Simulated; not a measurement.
# LaAgSO (LaOFeAs type): an atom of S hops into a vacancy

One S atom is taken out of a 2×1×1 supercell of LaAgSO (LaOFeAs type). How high is the barrier for its neighbour S15, 4.09 Å away, to move into the hole?

Program: an electronic-structure code. Level of theory: DFT PBE, scalar-relativistic, plane waves, PAW. These are calculated values, not measurements.

## 1. The system as given

The cell holds 15 atoms (Ag4La4O4S3): a = 8.179 Å, b = 4.090 Å, c = 9.101 Å, α = 90.00°, β = 90.00°, γ = 90.00°.

The empty site lies at (0.00, 2.04, 2.80) Å, and S15 starts at (4.09, 2.04, 2.80) Å.

Coordinates:

```xyz
15
Lattice="8.1794 0.0000 0.0000 0.0000 4.0897 0.0000 0.0000 0.0000 9.1013" Properties=species:S:1:pos:R:3 pbc="T T T"
La    2.0448    0.0000    1.2304
La    4.0897    2.0448    7.8709
Ag    0.0000    4.0897    4.5507
Ag    2.0448    2.0448    4.5507
O     4.0897    0.0000    0.0000
O     2.0448    2.0448    0.0000
S     2.0448    0.0000    6.3019
La    6.1345    0.0000    1.2304
La    8.1794    2.0448    7.8709
Ag    4.0897    4.0897    4.5507
Ag    6.1345    2.0448    4.5507
O     8.1794    0.0000    0.0000
O     6.1345    2.0448    0.0000
S     6.1345    0.0000    6.3019
S     4.0897    2.0448    2.7994
```

The cell is a 2×1×1 repeat of the one that an earlier session relaxed at this level (19.028 Å³/atom, 0.00 GPa).

## 2. The supercell without the vacancy, for reference

input.yaml

```yaml
crystal:
  lattice:
    - [8.1793646357, 0.0, 0.0]
    - [0.0, 4.0896823178, 0.0]
    - [0.0, 0.0, 9.1013459644]
  atoms:
    - { symbol: La, position: [0.25, 0.0, 0.1351884647] }
    - { symbol: La, position: [0.5, 0.5, 0.8648115353] }
    - { symbol: Ag, position: [0.0, 1.0, 0.5] }
    - { symbol: Ag, position: [0.25, 0.5, 0.5] }
    - { symbol: O, position: [0.5, 0.0, 0.0] }
    - { symbol: O, position: [0.25, 0.5, 0.0] }
    - { symbol: S, position: [0.25, 0.0, 0.6924168773] }
    - { symbol: S, position: [0.0, 0.5, 0.3075831227] }
    - { symbol: La, position: [0.75, 0.0, 0.1351884647] }
    - { symbol: La, position: [1.0, 0.5, 0.8648115353] }
    - { symbol: Ag, position: [0.5, 1.0, 0.5] }
    - { symbol: Ag, position: [0.75, 0.5, 0.5] }
    - { symbol: O, position: [1.0, 0.0, 0.0] }
    - { symbol: O, position: [0.75, 0.5, 0.0] }
    - { symbol: S, position: [0.75, 0.0, 0.6924168773] }
    - { symbol: S, position: [0.5, 0.5, 0.3075831227] }
basis:
  ecutwfc: 420
  ecutrho_ratio: 4
kpoints:
  mp_grid: { grid: [2, 4, 2] }
hamiltonian:
  xc: pbe
scf:
  occupations: { method: gaussian, width: 0.05 }
output:
  forces: true
  stress: true
  eigenvalues: true
```

Started as:

```console
dft run input.yaml --threads 8 --pin off --max-ram 12288MiB --backend cpu --events-out ev --progress --plain --runs-dir out
```

Output (excerpt; [...] marks lines left out):

```text
Warning: RAYON_NUM_THREADS=8 ignored (pool sized by the plan → 8); use --threads N
[...]
Pseudopotentials: kind: paw
Pseudopotential: La, paw, valence charge 11, recommended cutoff 420 eV (normal), La.paw
Pseudopotential: Ag, paw, valence charge 19, recommended cutoff 420 eV (normal), Ag.paw
Pseudopotential: O, paw, valence charge 6, recommended cutoff 420 eV (normal), O.paw
Pseudopotential: S, paw, valence charge 6, recommended cutoff 420 eV (normal), S.paw
Functional definition: PBE
[...]
Crystal: 16 atoms, lattice volume = 304.449 Å³
Basis set: ecut = 420 eV, 5957 PW (Γ), exchange–correlation on 120×60×128 points (8 copies of the dense FFT grid, shifted against one another)
[...]
E sigma→0 (E₀):  -61262.617374 eV
Fermi energy:    11.427360 eV
[...]
--- Forces (eV/Å), atoms counted from 1 ---
  atom   1  La     0.00000000     0.00000000     0.01050791
  atom   2  La    -0.00000000     0.00000000    -0.01050791
  atom   3  Ag     0.00000000     0.00000000     0.00000010
  atom   4  Ag     0.00000000     0.00000000    -0.00000010
  atom   5  O      0.00000000     0.00000000     0.00000002
  atom   6  O      0.00000000    -0.00000000    -0.00000002
  atom   7  S     -0.00000000     0.00000000     0.01527884
  atom   8  S     -0.00000000     0.00000000    -0.01527884
[...]
--- Stress (GPa, compression-positive) ---
        0.013319       0.000000       0.000000
        0.000000       0.013319       0.000000
        0.000000       0.000000      -0.015901
  P = ⅓ Tr σ = 0.0036 GPa (0.036 kbar)
--- Band table (eV; the first three rows and the last of 12) ---
[...]
```

Wall time 3 s (8 threads of Intel Xeon 6975P-C (Granite Rapids), shared host); peak memory 1.7 GiB.

Result: volume 19.028 Å³/atom, pressure 0.00 GPa, mesh gap 1.33 eV.

## 3. Relaxing the first end

Edit input.yaml of step 2 so:

```diff
@@ -13,3 +13,2 @@
     - { symbol: S, position: [0.25, 0.0, 0.6924168773] }
-    - { symbol: S, position: [0.0, 0.5, 0.3075831227] }
     - { symbol: La, position: [0.75, 0.0, 0.1351884647] }
@@ -35 +34,4 @@
   eigenvalues: true
+relax:
+  f_tol: 0.03
+  max_steps: 30
```

Started as:

```console
dft run input.yaml --threads 8 --pin off --max-ram 12288MiB --backend cpu --events-out ev --progress --plain --runs-dir out
```

Output (excerpt; [...] marks lines left out):

```text
Warning: output.stress: scf.convergence.dr2_threshold = 1e-7 eV (the SCF's general default) is looser than the 1.5e-9 eV advised for a printed stress (1e-10 eV for each atom of the cell: 15). What an SCF threshold leaves in a stress goes as its square root, and in the free energy as the [...]
Warning: RAYON_NUM_THREADS=8 ignored (pool sized by the plan → 8); use --threads N
[...]
Pseudopotentials: kind: paw
Pseudopotential: La, paw, valence charge 11, recommended cutoff 420 eV (normal), La.paw
Pseudopotential: Ag, paw, valence charge 19, recommended cutoff 420 eV (normal), Ag.paw
[...]
relax step   5: F+E_penalty+E_count = -60358.69144266 eV  Δ(F+E_penalty+E_count) = -8.373e-3 eV  max|allowed force component| = 4.775e-2 eV/Å  Δτ_max = 0.0271 Å  (5 SCF iters, dr2 threshold 2.44e-6 eV, accepted)
[...]
relax step   6: F+E_penalty+E_count = -60358.69366478 eV  Δ(F+E_penalty+E_count) = -2.222e-3 eV  max|allowed force component| = 2.620e-2 eV/Å  Δτ_max = 0.0413 Å  (7 SCF iters, accepted)
SCF iter   1: F=—  HF=-60358.694861 eV  |F-HF|=—  |Δ(HF+E_count)|=         —  Δρ=7.63e-4  dr2=1.15e-3  ethr=1.04e-5  ⟨swp⟩=3.0  Hψ=2426  notcnv=0  defer=132
[...]
```

## 4. More of the same log: one S removed, atoms relaxed

Output, continued:

```text
SCF iter   2: F=—  HF=-60358.694630 eV  |F-HF|=—  |Δ(HF+E_count)|=   2.31e-4  Δρ=3.67e-4  dr2=2.76e-4  ethr=7.07e-7  ⟨swp⟩=2.0  Hψ=2044  notcnv=0  defer=134
SCF iter   3: F=—  HF=-60358.694600 eV  |F-HF|=—  |Δ(HF+E_count)|=   3.01e-5  Δρ=9.74e-5  dr2=3.49e-5  ethr=1.70e-7  ⟨swp⟩=2.0  Hψ=2001  notcnv=0  defer=134
SCF iter   4: F=—  HF=-60358.694830 eV  |F-HF|=—  |Δ(HF+E_count)|=   2.30e-4  Δρ=7.30e-5  dr2=1.50e-5  ethr=2.15e-8  ⟨swp⟩=2.0  Hψ=1785  notcnv=0  defer=134
SCF iter   5: F=—  HF=-60358.694828 eV  |F-HF|=—  |Δ(HF+E_count)|=   2.23e-6  Δρ=1.87e-5  dr2=1.35e-6  ethr=9.28e-9  ⟨swp⟩=2.0  Hψ=1750  notcnv=0  defer=134
SCF iter   6: F=—  HF=-60358.694828 eV  |F-HF|=—  |Δ(HF+E_count)|=   1.48e-7  Δρ=9.37e-6  dr2=2.89e-7  ethr=8.36e-10  ⟨swp⟩=2.0  Hψ=1779  notcnv=0  defer=134
SCF iter   7: F=-60358.694828 eV  HF=-60358.694828 eV  |F-HF|=2.93e-8  |Δ(HF+E_count)|=   9.00e-8  Δρ=3.72e-6  dr2=5.45e-8  ethr=6.17e-11  ⟨swp⟩=13.2  Hψ=5971  notcnv=0
SCF 7 converged in 7 iterations: F = -60358.694828 eV  dr2 = 5.45e-8
relax step   7: F+E_penalty+E_count = -60358.69482839 eV  Δ(F+E_penalty+E_count) = -1.164e-3 eV  max|allowed force component| = 2.682e-2 eV/Å  Δτ_max = 0.0375 Å  (7 SCF iters, accepted)
SCF iter   1: F=—  HF=-60358.695519 eV  |F-HF|=—  |Δ(HF+E_count)|=         —  Δρ=6.10e-4  dr2=5.60e-4  ethr=4.91e-6  ⟨swp⟩=3.1  Hψ=2607  notcnv=0  defer=129
preconditioner: auto → Resta (q_TF=auto, 2.456 Å⁻¹)  ε∞=6.8  [insulator: Δε(μ)=0.686 eV  Ē_g=9.743 eV  σ=0.050 eV  W_gap=1.00  n_scr=78 (ndim 8)  ℏωp=23.5 eV  f_vac=0.017  D(μ)=0.00/eV (n_scr^D=0)  ε∞_Penn≈6.8]
SCF iter   2: F=—  HF=-60358.695369 eV  |F-HF|=—  |Δ(HF+E_count)|=   1.50e-4  Δρ=2.94e-4  dr2=1.30e-4  ethr=3.45e-7  ⟨swp⟩=2.0  Hψ=1955  notcnv=0  defer=129
SCF iter   3: F=—  HF=-60358.695363 eV  |F-HF|=—  |Δ(HF+E_count)|=   5.45e-6  Δρ=7.22e-5  dr2=1.55e-5  ethr=8.01e-8  ⟨swp⟩=2.0  Hψ=1996  notcnv=0  defer=129
SCF iter   4: F=—  HF=-60358.695650 eV  |F-HF|=—  |Δ(HF+E_count)|=   2.87e-4  Δρ=4.80e-5  dr2=6.63e-6  ethr=9.60e-9  ⟨swp⟩=2.0  Hψ=1804  notcnv=0  defer=129
SCF iter   5: F=—  HF=-60358.695650 eV  |F-HF|=—  |Δ(HF+E_count)|=   6.57e-7  Δρ=1.45e-5  dr2=7.65e-7  ethr=4.09e-9  ⟨swp⟩=2.0  Hψ=1758  notcnv=0  defer=129
SCF iter   6: F=—  HF=-60358.695650 eV  |F-HF|=—  |Δ(HF+E_count)|=   7.23e-8  Δρ=7.65e-6  dr2=1.83e-7  ethr=4.72e-10  ⟨swp⟩=2.0  Hψ=1819  notcnv=0  defer=129
SCF iter   7: F=-60358.695650 eV  HF=-60358.695650 eV  |F-HF|=5.60e-9  |Δ(HF+E_count)|=   3.35e-8  Δρ=2.13e-6  dr2=2.04e-8  ethr=6.17e-11  ⟨swp⟩=12.5  Hψ=5754  notcnv=0
SCF 8 converged in 7 iterations: F = -60358.695650 eV  dr2 = 2.04e-8
relax step   8: F+E_penalty+E_count = -60358.69564968 eV  Δ(F+E_penalty+E_count) = -8.213e-4 eV  max|allowed force component| = 2.754e-2 eV/Å  Δτ_max = 0.0257 Å  (7 SCF iters, accepted)
SCF converged after 7 iterations
Free energy (F): -60358.695650 eV
Harris-Foulkes:  -60358.695650 eV  (|F-HF|=5.60e-9)
Internal energy: -60358.695650 eV  (E = F + TS)
E sigma→0 (E₀):  -60358.695650 eV
Fermi energy:    10.999478 eV
--- Per-component energies (eV) ---
  E_band       = -1445.082717
  E_kinetic    = 3895.928139
  E_local      = -17697.944080  (includes V_loc(G=0)·N_el)
  E_nonlocal   = 986.177774
  E_hartree    = 7802.834429
  E_xc         = -1882.997062
  E_vxc        = -2168.021585  (∫ρ·V_xc dr)
  E_paw        = -39712.943499  (= ΣΔE_a)
  E_vpaw       = -2066.899801  (= ΣTr[D̂ρ^β])
  E_aug_tail   = 0.010963  (compensation charges beyond the density's cutoff)
  E_ewald      = -13749.762313
  E_smearing   = -0.000000  (= −TS)
  E_closure    = -0.000000  (closes the sum)
  Σ components = -60358.695650   (vs F -60358.695650, Δ=0.00e0)
--- Forces (eV/Å), atoms counted from 1 ---
  atom   1  La     0.01247024     0.00000000     0.02740265
  atom   2  La     0.00000000     0.00000000     0.02754409
  atom   3  Ag     0.00000000     0.00000000     0.00533168
  atom   4  Ag    -0.01767338     0.00000000     0.01221126
  atom   5  O      0.00000000     0.00000000    -0.01710692
  atom   6  O      0.01802584     0.00000000    -0.02526051
  atom   7  S      0.00276898     0.00000000    -0.00740333
  atom   8  La    -0.01247024     0.00000000     0.02740265
  atom   9  La     0.00000000     0.00000000     0.01584432
  atom  10  Ag     0.00000000     0.00000000    -0.01051110
  atom  11  Ag     0.01767338     0.00000000     0.01221126
  atom  12  O      0.00000000     0.00000000    -0.02187488
  atom  13  O     -0.01802584     0.00000000    -0.02526051
  atom  14  S     -0.00276898     0.00000000    -0.00740333
  atom  15  S      0.00000000     0.00000000    -0.01309004
  max |Σ_I F_I| component: 3.73e-5 eV/Å
--- Stress (GPa, compression-positive) ---
       -1.585831       0.000000       0.000000
        0.000000      -1.296226       0.000000
        0.000000       0.000000      -2.478957
  P = ⅓ Tr σ = -1.7870 GPa (-17.870 kbar)
--- Band table (eV; the first three rows and the last of 12) ---
  k-point 0: bands = ["-80.6717", "-80.6558", "-80.6513", "-80.6275", "-44.2195", "-44.2128", "-44.1736", "-44.1540", "-44.1427", "-44.1366", "-44.1348", "-44.1295", "-44.1224", "-44.1106", "-44.1064", "-44.1021", "-21.3306", "-21.2341", "-21.1333", "-21.1225", "-8.3980", "-8.2089", "-8.1716", "-6.9291", "-5.1323", "-5.1298", "-4.9190", "-4.8809", "-4.8754", "-4.8699", "-4.8517", "-4.7059", "-4.7003", "-3.9157", "-3.6619", "-3.5285", "-1.6149", "-1.4382", "-1.2545", "5.2087", "5.4675", "5.6073", "5.8563", "5.9065", "6.0664", "6.0981", "6.1260", "6.4503", "6.4614", "6.4888", "6.5259", "6.5818", "6.6110", "6.6980", "6.7262", "6.7573", "6.7895", "6.8697", "7.0271", "7.0387", "7.0421", "7.1450", "7.1560", "7.1813", "7.3929", "7.4167", "7.5157", "7.5823", "7.7560", "7.8458", "7.9869", "8.0083", "8.0335", "8.4330", "8.9934", "9.1455", "9.3238", "9.3970", "9.4384", "9.7431", "9.8823", "12.1257", "12.1833", "12.7064", "12.8441", "13.1096", "13.2196", "13.3254", "13.3636", "13.3903", "13.4202", "13.5367", "13.5534", "13.5544", "13.6040", "13.6187", "13.6254", "13.6343"]
  k-point 1: bands = ["-80.6717", "-80.6558", "-80.6513", "-80.6275", "-44.2195", "-44.2127", "-44.1736", "-44.1540", "-44.1427", "-44.1366", "-44.1348", "-44.1295", "-44.1224", "-44.1106", "-44.1064", "-44.1021", "-21.3305", "-21.2341", "-21.1332", "-21.1225", "-8.3980", "-8.2085", "-8.1718", "-6.9291", "-5.1324", "-5.1299", "-4.9169", "-4.8783", "-4.8754", "-4.8699", "-4.8629", "-4.7057", "-4.7001", "-3.9194", "-3.6529", "-3.5190", "-1.6553", "-1.4059", "-1.2521", "5.1187", "5.4964", "5.6082", "5.8397", "5.8839", "6.0745", "6.0943", "6.1757", "6.4709", "6.4714", "6.4742", "6.5085", "6.6140", "6.6238", "6.7325", "6.7644", "6.8219", "6.8551", "6.9078", "6.9087", "6.9951", "7.0181", "7.0872", "7.1067", "7.1254", "7.3859", "7.4649", "7.5044", "7.5093", "7.8202", "7.8371", "7.8897", "8.0525", "8.0541", "8.4380", "9.0816", "9.1709", "9.2959", "9.4712", "9.7130", "9.7340", "9.7847", "12.2051", "12.3030", "12.5568", "12.6854", "13.1487", "13.2615", "13.3726", "13.3760", "13.3897", "13.4220", "13.5110", "13.5394", "13.5619", "13.6274", "13.6302", "13.6333", "13.6429"]
  k-point 2: bands = ["-80.6698", "-80.6558", "-80.6533", "-80.6276", "-44.2271", "-44.2145", "-44.1694", "-44.1668", "-44.1335", "-44.1319", "-44.1318", "-44.1270", "-44.1223", "-44.1161", "-44.1123", "-44.0936", "-21.2876", "-21.2145", "-21.1238", "-21.1104", "-8.5176", "-8.3807", "-8.2866", "-7.6030", "-5.1421", "-5.1395", "-5.0455", "-4.9660", "-4.9106", "-4.9048", "-4.8302", "-4.7389", "-4.4752", "-3.3885", "-3.3771", "-3.2531", "-1.6039", "-1.3721", "-1.2773", "5.6269", "5.7404", "5.7546", "5.7828", "5.8633", "6.0300", "6.0521", "6.1355", "6.1818", "6.3126", "6.5655", "6.5734", "6.6388", "6.6572", "6.6936", "6.7731", "6.7732", "6.9507", "6.9582", "7.0028", "7.0602", "7.1545", "7.2363", "7.3333", "7.3452", "7.4348", "7.4684", "7.6277", "7.6440", "7.7070", "7.8834", "8.0001", "8.0498", "8.0954", "8.0977", "8.2494", "8.8271", "9.0914", "9.2125", "9.3370", "9.6875", "9.8458", "12.3521", "12.5537", "12.6653", "13.0161", "13.1319", "13.2866", "13.4113", "13.4264", "13.4803", "13.4891", "13.4937", "13.5110", "13.5530", "13.5788", "13.5976", "13.6308", "13.6352"]
  k-point 11: bands = ["-80.6671", "-80.6558", "-80.6558", "-80.6276", "-44.2373", "-44.2083", "-44.1816", "-44.1605", "-44.1327", "-44.1315", "-44.1272", "-44.1225", "-44.1225", "-44.1202", "-44.1154", "-44.0880", "-21.2217", "-21.2072", "-21.1182", "-21.1047", "-8.5406", "-8.4883", "-8.4366", "-8.2144", "-5.1635", "-5.1591", "-5.1293", "-5.1185", "-4.9274", "-4.9220", "-4.8910", "-4.8862", "-3.4415", "-3.3240", "-3.2712", "-3.2678", "-1.5091", "-1.2846", "-1.2675", "5.5831", "5.6424", "5.8493", "5.9539", "6.0270", "6.1774", "6.2172", "6.2647", "6.2888", "6.3514", "6.3768", "6.3883", "6.6513", "6.7121", "6.7513", "6.8700", "6.8726", "6.9689", "7.0593", "7.1165", "7.1466", "7.1962", "7.2089", "7.2974", "7.3315", "7.3977", "7.3983", "7.4564", "7.8655", "7.9004", "7.9989", "8.0495", "8.0500", "8.0661", "8.2098", "8.3621", "8.4222", "8.6023", "9.0722", "9.0751", "9.2389", "10.6560", "11.5159", "12.5283", "12.8378", "12.9526", "13.1526", "13.3566", "13.4073", "13.4300", "13.4384", "13.4662", "13.5066", "13.5395", "13.5536", "13.5694", "13.5852", "13.6339", "13.6593"]
--- Relaxed structure (8 steps of the walk, 8 accepted, 0 SCFs on fresh bases) ---
  F+E_penalty+E_count = -60358.69564968 eV   max|allowed force component| = 2.754e-2 eV/Å
  atoms:
    - { symbol: La, position: [0.2578870996531252, 0.0, 0.13655753305285284] }
    - { symbol: La, position: [0.5, 0.5, 0.8595208490569054] }
    - { symbol: Ag, position: [-2.1738749182491434e-19, 1.0, 0.4604098368395034] }
    - { symbol: Ag, position: [0.22082822449878003, 0.5, 0.4922805393716795] }
    - { symbol: O, position: [0.5, 0.0, -0.0006742607694590864] }
    - { symbol: O, position: [0.2489669033084817, 0.5, 0.007313023972278992] }
    - { symbol: S, position: [0.25138365778487337, 0.0, 0.6965085969888086] }
    - { symbol: La, position: [0.7421129003468748, 0.0, 0.13655753305285284] }
    - { symbol: La, position: [1.0, 0.5, 0.8674967398858554] }
    - { symbol: Ag, position: [0.5, 1.0, 0.5076185570929942] }
    - { symbol: Ag, position: [0.7791717755012201, 0.5, 0.4922805393716795] }
    - { symbol: O, position: [1.0, 0.0, 0.015575771879455946] }
    - { symbol: O, position: [0.7510330966915185, 0.5, 0.007313023972278992] }
    - { symbol: S, position: [0.7486163422151266, 0.0, 0.6965085969888086] }
    - { symbol: S, position: [0.5, 0.5, 0.31714999654350545] }
```

It took 24 s on 8 threads of Intel Xeon 6975P-C (Granite Rapids), shared host; peak memory 1.4 GiB.

Step by step:

```
step  energy from step 1 (eV/cell)  largest force component (eV/Å)
   1                        0.0000                          0.8568
   2                       -0.1343                          1.3673
   3                       -0.3132                          0.4174
   4                       -0.3552                          0.1618
   5                       -0.3636                          0.0477
   6                       -0.3658                          0.0262
   7                       -0.3670                          0.0268
   8                       -0.3678                          0.0275
```

Step 1 is the start.

The atom that moved most is Ag3, by 0.36 Å.

(Part 1 of 3 ends here.)
